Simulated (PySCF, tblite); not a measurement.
# C₆H₅B₂F₃: geometry, infrared bands and NMR shifts

What infrared bands and NMR shifts should C₆H₅B₂F₃ (`FC(F)=C(F)C1=CBC=CB1`) show?

Programs: tblite 0.8.0 and PySCF 2.14.0, with density-fitted response routines of our own. Each step states its level of theory. These are calculated values for one molecule in the gas phase, unless marked as measured. Atoms are numbered from 0 throughout.

**1. The molecule as given**

16 atoms, charge 0, multiplicity 1; geometry from: force field or distance geometry start.

Bonds of the start (Å): F0–C1 1.35, C1–F2 1.36, C1–C3 1.32, C3–F4 1.36, C3–C5 1.44, C5–C6 1.34, C6–B7 1.57, B7–C8 1.57, C8–C9 1.33, C9–B10 1.58, B10–C5 1.58, C6–H11 1.08, B7–H12 1.20, C8–H13 1.09, C9–H14 1.08, B10–H15 1.19.

**2. Optimising the geometry with GFN2-xTB**

Job settings and geometry (Å):

```
{"job": {"kind": "relax", "xc": "GFN2-xTB", "basis": "xTB"}, "charge": 0, "multiplicity": 1}
F     -4.114400    -0.419400     0.000200
C     -2.793000    -0.692200    -0.011400
F     -2.433700    -2.001000    -0.020700
C     -1.947800     0.323300     0.011600
F     -2.509300     1.557900     0.051200
C     -0.509400     0.208800     0.015600
C      0.190000     1.352800     0.040400
B      1.758100     1.381100     0.049700
C      2.515800     0.009700     0.016100
C      1.836100    -1.132200    -0.006800
B      0.252400    -1.176000    -0.014700
H     -0.299600     2.320500     0.067500
H      2.300100     2.373500     0.439200
H      3.601200    -0.009200     0.012300
H      2.415200    -2.040700    -0.029700
H     -0.269300    -2.048000    -0.632000
```

On the command line:

```console
$ OMP_NUM_THREADS=1 python probes_run.py task.json out
```

One launch serves the whole session: the jobs run in the order shown.

Log:

```text
step      E/eV     max force
  0    -869.03629    1.813
  1    -869.20269    1.356
  2    -869.33351    0.879
  3    -869.41189    0.510
  4    -869.43627    0.457
  5    -869.44535    0.290
  6    -869.45501    0.278
  7    -869.46206    0.190
  8    -869.46388    0.102
  9    -869.46514    0.086
 10    -869.46632    0.090
 11    -869.46758    0.090
 12    -869.46853    0.063
 13    -869.46926    0.064
 14    -869.46992    0.076
 15    -869.47066    0.093
 16    -869.47139    0.079
 17    -869.47204    0.067
 18    -869.47267    0.061
 19    -869.47349    0.068
 20    -869.47460    0.090
 21    -869.47576    0.088
 22    -869.47663    0.066
 23    -869.47729    0.062
 24    -869.47805    0.087
 25    -869.47922    0.112
 26    -869.48054    0.098
 27    -869.48146    0.066
 28    -869.48201    0.069
 29    -869.48256    0.075
 30    -869.48329    0.078
 31    -869.48416    0.073
 32    -869.48494    0.066
 33    -869.48561    0.071
 34    -869.48636    0.078
 35    -869.48734    0.103
 36    -869.48843    0.093
 37    -869.48934    0.057
 38    -869.49009    0.059
 39    -869.49089    0.073
 40    -869.49181    0.090
 41    -869.49272    0.081
 42    -869.49346    0.065
 43    -869.49412    0.074
 44    -869.49481    0.074
 45    -869.49547    0.097
 46    -869.49596    0.046
 47    -869.49631    0.049
 48    -869.49658    0.040
 49    -869.49688    0.049
 50    -869.49712    0.041
 51    -869.49731    0.034
 52    -869.49744    0.028
 53    -869.49758    0.027
 54    -869.49777    0.042
 55    -869.49804    0.049
 56    -869.49837    0.044
 57    -869.49872    0.038
 58    -869.49899    0.036
 59    -869.49917    0.033
 60    -869.49931    0.030
 61    -869.49942    0.026
 62    -869.49952    0.026
 63    -869.49963    0.022
 64    -869.49974    0.021
 65    -869.49982    0.018
 66    -869.49989    0.018
 67    -869.49995    0.016
 68    -869.50000    0.018
 69    -869.50005    0.017
 70    -869.50008    0.015
 71    -869.50011    0.012
 72    -869.50013    0.011
 73    -869.50014    0.010
```

Hardware: 1 thread of Arm Neoverse N1, shared host.

Along the way: (not every step is listed)

```csv
step,energy from step 0 (eV),largest force (eV/Å)
0,0.0000,1.8126
1,-0.1664,1.3559
2,-0.2972,0.8787
3,-0.3756,0.5100
4,-0.4000,0.4565
5,-0.4091,0.2902
6,-0.4187,0.2781
7,-0.4258,0.1903
8,-0.4276,0.1023
14,-0.4336,0.0761
20,-0.4383,0.0900
26,-0.4443,0.0980
32,-0.4487,0.0660
38,-0.4538,0.0588
44,-0.4585,0.0741
50,-0.4608,0.0410
56,-0.4621,0.0439
62,-0.4632,0.0258
68,-0.4637,0.0185
69,-0.4638,0.0167
70,-0.4638,0.0154
71,-0.4638,0.0121
72,-0.4638,0.0110
73,-0.4638,0.0100
```

Distances of close pairs at the start and the end, largest changes first:

```csv
bond,before (Å),after (Å),change (Å)
C9–B10,1.584,1.542,-0.043
C1–F2,1.357,1.326,-0.031
B7–H12,1.196,1.171,-0.025
F0–C1,1.349,1.326,-0.023
C6–B7,1.568,1.546,-0.022
C5–B10,1.581,1.559,-0.022
C8–C9,1.329,1.350,+0.021
C5–C6,1.341,1.361,+0.020
```

The end geometry stands in the next job.

**3. Infrared spectrum with GFN2-xTB**

Job settings and geometry (Å):

```
{"job": {"kind": "ir", "xc": "GFN2-xTB", "basis": "xTB"}, "charge": 0, "multiplicity": 1}
F     -4.107947    -0.594363     0.217156
C     -2.787180    -0.697107     0.162147
F     -2.413650    -1.954818     0.356847
C     -1.943836     0.319637    -0.047829
F     -2.514612     1.539597    -0.186356
C     -0.493489     0.244076    -0.074580
C      0.233886     1.394045    -0.039497
B      1.765261     1.365400     0.172099
C      2.490980     0.000620     0.086847
C      1.778482    -1.143357     0.001912
B      0.282897    -1.075866    -0.366020
H     -0.307168     2.335385    -0.036564
H      2.321099     2.321582     0.556955
H      3.568544    -0.068272     0.203798
H      2.303258    -2.092597     0.051802
H     -0.184125    -1.885019    -1.070129
```

Log:

```text
mode    cm-1     km/mol
  1      41.6      1.62
  2      65.2      2.51
  3     100.1      2.15
  4     144.6      4.16
  5     177.8      1.77
  6     231.1      3.94
  7     275.1      2.57
  8     283.1      2.17
  9     313.4      2.51
 10     354.1      9.66
 11     430.9     20.56
 12     439.0      1.14
 13     492.0      3.34
 14     499.6      3.86
 15     534.0      1.51
 16     578.8     11.22
 17     667.2     22.36
 18     705.8      4.18
 19     765.9    149.29
 20     813.6     16.65
 21     869.9     50.72
 22     882.0     34.86
 23     909.4     20.49
 24     922.4     37.21
 25     962.1     15.83
 26     984.7      0.45
 27    1070.2    233.31
 28    1132.0     61.96
 29    1165.9     38.04
 30    1204.2    208.31
 31    1222.2     51.18
 32    1245.5    180.00
 33    1321.1     32.89
 34    1343.7     20.05
 35    1516.0     90.50
 36    1564.2     25.11
 37    1707.6    237.56
 38    2639.9    150.85
 39    2645.0     64.99
 40    3004.3     33.59
 41    3021.5     96.53
 42    3024.1     21.42
```

Which atoms move in the most intense modes:

```csv
cm⁻¹,km/mol,atoms
766,149.3,"B10 15 %, H15 15 %, H14 14 %, H13 13 %"
1070,233.3,"C3 32 %, C1 18 %, F0 11 %, F4 11 %"
1204,208.3,"C1 70 %, F2 15 %, F0 12 %"
1246,180.0,"C3 25 %, H11 21 %, C5 15 %"
1516,90.5,"C5 47 %, C6 44 %"
1708,237.6,"C1 55 %, C3 41 %"
2640,150.8,H12 92 %
3022,96.5,"H14 49 %, H13 42 %"
```

**4. NMR shieldings: PBE0/pcSseg-1**

Same as in step 3 but for these lines:

```diff
@@ -1,2 +1,2 @@
-{"job": {"kind": "ir", "xc": "GFN2-xTB", "basis": "xTB"}, "charge": 0, "multiplicity": 1}
+{"job": {"kind": "nmr", "xc": "PBE0", "basis": "pcSseg-1"}, "charge": 0, "multiplicity": 1}
 F     -4.107947    -0.594363     0.217156
```

Method: GIAO PBE0/pcSseg-1 NMR shielding, non-relativistic, gas phase.

Log:

```text
coarse grid: 15048 points
cycle   1  E = -579.8163145205  dE =  1.857e+00  |g| = 9.238e-01  |ddm| = 3.844e+00
cycle   2  E = -579.2269117774  dE =  5.894e-01  |g| = 1.836e+00  |ddm| = 2.182e+00
cycle   3  E = -580.0110229442  dE = -7.841e-01  |g| = 1.825e-01  |ddm| = 1.681e+00
cycle   4  E = -580.0096690076  dE =  1.354e-03  |g| = 1.918e-01  |ddm| = 3.437e-01
cycle   5  E = -580.0194795123  dE = -9.811e-03  |g| = 2.598e-02  |ddm| = 1.818e-01
cycle   6  E = -580.0196163449  dE = -1.368e-04  |g| = 1.299e-02  |ddm| = 3.080e-02
cycle   7  E = -580.0196627126  dE = -4.637e-05  |g| = 4.241e-03  |ddm| = 1.390e-02
cycle   8  E = -580.0196676887  dE = -4.976e-06  |g| = 1.247e-03  |ddm| = 5.405e-03
final grid: 151336 points
cycle   9  E = -580.0990533078  dE = -5.665e-05  |g| = 8.525e-03  |ddm| = 4.267e-02
cycle  10  E = -580.0990420167  dE =  1.129e-05  |g| = 1.182e-02  |ddm| = 1.888e-02
cycle  11  E = -580.0990706578  dE = -2.864e-05  |g| = 1.538e-03  |ddm| = 1.069e-02
cycle  12  E = -580.0990711005  dE = -4.426e-07  |g| = 4.769e-04  |ddm| = 1.564e-03
cycle  13  E = -580.0990711517  dE = -5.122e-08  |g| = 1.907e-04  |ddm| = 5.866e-04
cycle  14  E = -580.0990711603  dE = -8.569e-09  |g| = 6.965e-05  |ddm| = 2.325e-04
cycle  15  E = -580.0990711616  dE = -1.305e-09  |g| = 1.891e-05  |ddm| = 7.615e-05
cycle  16  E = -580.0990711617  dE = -8.254e-11  |g| = 5.637e-06  |ddm| = 2.212e-05
converged SCF energy = -580.0990711617

GIAO shielding tensors (ppm)
atom      isotropic    diamagn.    paramagn.     s11        s22        s33       span
  0 F      260.749     467.212    -206.463    233.189    267.698    281.358     48.169
  1 C       16.184     250.812    -234.628    -37.087     30.538     55.101     92.189
  2 F      272.525     475.948    -203.423    242.045    272.308    303.223     61.178
  3 C       44.791     248.838    -204.047     12.829     35.962     85.583     72.753
  4 F      359.098     471.600    -112.502    297.978    355.535    423.781    125.803
  5 C       15.228     262.485    -247.257   -100.727     -7.569    153.981    254.707
  6 C       29.596     252.839    -223.243    -76.824     -1.882    167.494    244.318
  7 B       39.782     192.338    -152.556     -7.052     -1.194    127.593    134.645
  8 C       15.738     257.053    -241.315   -101.256    -11.265    159.737    260.994
  9 C       10.605     257.805    -247.200   -118.296     -7.040    157.152    275.448
 10 B       32.341     192.322    -159.981    -27.883      0.637    124.268    152.150
 11 H       24.112      31.882      -7.770     18.383     24.399     29.555     11.172
 12 H       25.321      29.743      -4.422     20.722     27.162     28.078      7.356
 13 H       24.113      29.346      -5.234     19.582     25.065     27.691      8.109
 14 H       23.823      29.943      -6.120     18.264     25.469     27.737      9.473
 15 H       24.785      30.839      -6.053     17.966     26.947     29.444     11.478
```

It took 82 s on 1 thread of Arm Neoverse N1, shared host; peak memory 0.95 GiB.

Shifts follow as δ = σ(reference) − σ, with reference shieldings (ppm) from runs at the same level and on the same kind of geometry: ¹H TMS 31.72, ¹³C TMS 186.9, ¹⁹F CFCl3 170.9, ¹¹B BF3·OEt2 100.1. The references are single molecules in the gas phase, so shifts against H2O, NH3, PH3, H3PO4 or CFCl3 are not on the usual liquid scales and can be off by tens of ppm.

```csv
atoms,environment,σ (ppm),δ (ppm),δ scaled to CDCl3
C9,alkene CH,10.6,176.3,170.2
C5,fully substituted alkene carbon,15.2,171.7,165.7
C8,alkene CH,15.7,171.2,165.2
C1,fully substituted alkene carbon,16.2,170.7,164.7
C6,alkene CH,29.6,157.3,151.6
C3,fully substituted alkene carbon,44.8,142.1,136.8
H14,hydrogen on an alkene CH,23.82,7.89,7.55
H11,hydrogen on an alkene CH,24.11,7.60,7.27
H13,hydrogen on an alkene CH,24.11,7.60,7.27
H15,"hydrogen on a boron bonded to 2 C, in a 6-membered ring",24.79,6.93,–
H12,"hydrogen on a boron bonded to 2 C, in a 6-membered ring",25.32,6.40,–
F0,vinylic fluorine,260.7,-89.8,–
F2,vinylic fluorine,272.5,-101.6,–
F4,vinylic fluorine,359.1,-188.2,–
B10,"boron bonded to 2 C, H, in a 6-membered ring",32.3,67.7,–
B7,"boron bonded to 2 C, H, in a 6-membered ring",39.8,60.3,–
```

The scaled column applies a straight-line fit of computed shieldings to shifts measured in CDCl3, and one for carbons that bear F (root-mean-square error 0.16 ppm for H, 1.9 ppm for C).

Charges from the same density, by scheme (e):

```csv
atoms,Mulliken,IAO,Hirshfeld,ESP fit
F0,-0.23,-0.22,-0.06,-0.13
C1,0.57,0.52,0.17,0.36
F2,-0.23,-0.23,-0.04,-0.12
C3,0.22,0.20,0.04,-0.01
F4,-0.27,-0.26,-0.07,-0.13
C5,-0.41,-0.10,-0.07,-0.09
C6,-0.27,-0.24,-0.10,-0.24
B7,0.40,0.12,0.15,0.34
C8,-0.32,-0.22,-0.09,-0.23
C9,-0.30,-0.22,-0.09,-0.28
B10,0.48,0.15,0.15,0.38
```

Mayer bond orders: F0–C1 1.01, C1–F2 1.01, C1–C3 1.67, C3–F4 0.96, C3–C5 1.06, C5–C6 1.73, C6–B7 1.01, B7–C8 0.99, C8–C9 1.82, C9–B10 1.00, B10–C5 0.90.

Ring of atoms C5, C6, B7, C8, C9, B10: NICS(0) 9.8, NICS(1) 3.4, NICS(1)zz 16.0 ppm (means of both faces).

**5. Summary of results**

| quantity | value |
| --- | --- |
| strongest single infrared mode (GFN2-xTB) | 1708 cm⁻¹, 238 km/mol |
| zero-point energy (GFN2-xTB) | 60.4 kcal/mol |
| ¹³C shifts against TMS (PBE0/pcSseg-1) | 176.3, 171.7, 171.2, 170.7, 157.3, 142.1 ppm |
| ¹H shifts against TMS (PBE0/pcSseg-1) | 7.89, 7.60, 7.60, 6.93, 6.40 ppm |
| ¹⁹F shifts against CFCl3 (PBE0/pcSseg-1) | -89.8, -101.6, -188.2 ppm |
| ¹¹B shifts against BF3·OEt2 (PBE0/pcSseg-1) | 67.7, 60.3 ppm |

**Reading.** Over 73 steps the energy fell by 0.464 eV; of the close pairs, C9–B10 changed most, 1.584 to 1.542 Å. All 42 modes are real, so the xTB geometry is a minimum. The strongest single mode, at 1708 cm⁻¹, moves mainly C1 and C3. GFN2-xTB is a fitted tight-binding method: band positions and strengths are rough. Its intensities can rank the bands wrongly. At PBE0/pcSseg-1: The largest span, 275 ppm, is at C9, where the paramagnetic term is -247 ppm.
